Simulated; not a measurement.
# BN (boron nitride) at UHSE06/6-31G

What is the electronic atomisation energy of BN (boron nitride) at UHSE06/6-31G? 

Program for the calculation: unnamed code.

66 further runs of the same task are left out: 66 set aside as unsound or not needed.

## (1) Starting point

BN has 2 atoms, charge 0, and is taken as a triplet. SMILES: `B#N`. The coordinates come from a GFN2-xTB relaxation.

Bond lengths: B1–N2 1.268 Å.

## (2) A single-point energy at UHSE06/6-31G

The input, run.yaml:

```yaml
crystal:
  periodic: [false, false, false]
  atoms:
    - {symbol: B, position_ang: [0.000000, 0.000000, 0.000000]}
    - {symbol: N, position_ang: [0.000000, 0.000000, 1.268430]}
basis:
  gaussian:
    orbitals: 6-31G
magnetization:
  spin_polarized: true
  initial_magnetization: 2
hamiltonian:
  xc: {name: HSE06}
accuracy: high
```

The run is started by

```sh
$ dft run run.yaml --threads 1 --pin off --max-ram 2610MiB --events-out events.jsonl --progress --plain --runs-dir runs
```

What it wrote:

```text
Warning: RAYON_NUM_THREADS=1 ignored (pool sized by the plan → 1); use --threads N
Functional definition: HSE06
  name "HSE06"
  parameter a = 0.25
  parameter omega = 0.11/bohr
  exchange = pbe_x - a*pbe_x_sr(omega) + a*exact_x_sr(omega)
  correlation = pbe_c
417 factors; integrals over basis functions are off by at most 3.1e-9 eV
61 factors; integrals over basis functions are off by at most 7.0e-10 eV
mean field evaluation 1: about -2153.7710 eV, gradient 2.6e1 eV
mean field evaluation 2: about -2126.6841 eV, gradient 7.1e1 eV
mean field evaluation 4: about -2157.1934 eV, gradient 9.3e-1 eV
mean field evaluation 8: about -2157.2054 eV, gradient 2.1e-2 eV
mean field evaluation 16: about -2157.2054 eV, gradient 5.6e-7 eV
mean field -2157.20544052 eV, -79.2758377327 hartree, gradient 8.3e-8 eV, S^2 2.004154; 1 other end points of the search recorded, 0 dependent functions left out
reference -2157.20544233 eV, -79.2758377994 hartree; 7, 5 occupied and 11, 13 virtual orbitals, 417 factors
Total energy: -2157.20544233 eV, -79.2758377994 hartree
```

It took 0.42 s on 1 thread of AMD EPYC 9R45 (Zen 5), shared host.

## (3) The B atom, same level

The input, run.yaml:

```yaml
basis:
  gaussian: {orbitals: 6-31G}
crystal:
  periodic: [false, false, false]
  atoms:
    - symbol: B
      position_ang: [0.000000, 0.000000, 0.000000]
magnetization: {spin_polarized: true, initial_magnetization: 1}
hamiltonian: {xc: hse06}
accuracy: high
```

Run the same way, it converges to -24.60601 Eh (log not shown).

## (4) The N atom, same level

The input, run.yaml:

```yaml
crystal:
  periodic: [false, false, false]
  atoms:
    - {symbol: "N", position_ang: [0.000000, 0.000000, 0.000000]}
basis:
  gaussian:
    orbitals: 6-31G
magnetization:
  spin_polarized: true
  initial_magnetization: 3
hamiltonian:
  xc: {name: HSE06}
accuracy: high
```

Run the same way, it converges to -54.52171 Eh (log not shown).

## (5) Results

At UHSE06/6-31G:

| quantity | value |
| --- | --- |
| molecule: total energy | -79.27584 Eh |
| molecule: ⟨S²⟩ | 2.004 |
| B atom: total energy | -24.60601 Eh |
| B atom: ⟨S²⟩ | 0.750 |
| N atom: total energy | -54.52171 Eh |
| N atom: ⟨S²⟩ | 3.752 |
| electronic atomisation energy | 4.031 eV |

What this shows: Taking the molecule apart into free atoms costs 4.03 eV (389 kJ/mol), before zero-point energy and without spin-orbit coupling. The basis has no polarisation functions, which makes bonds too weak.
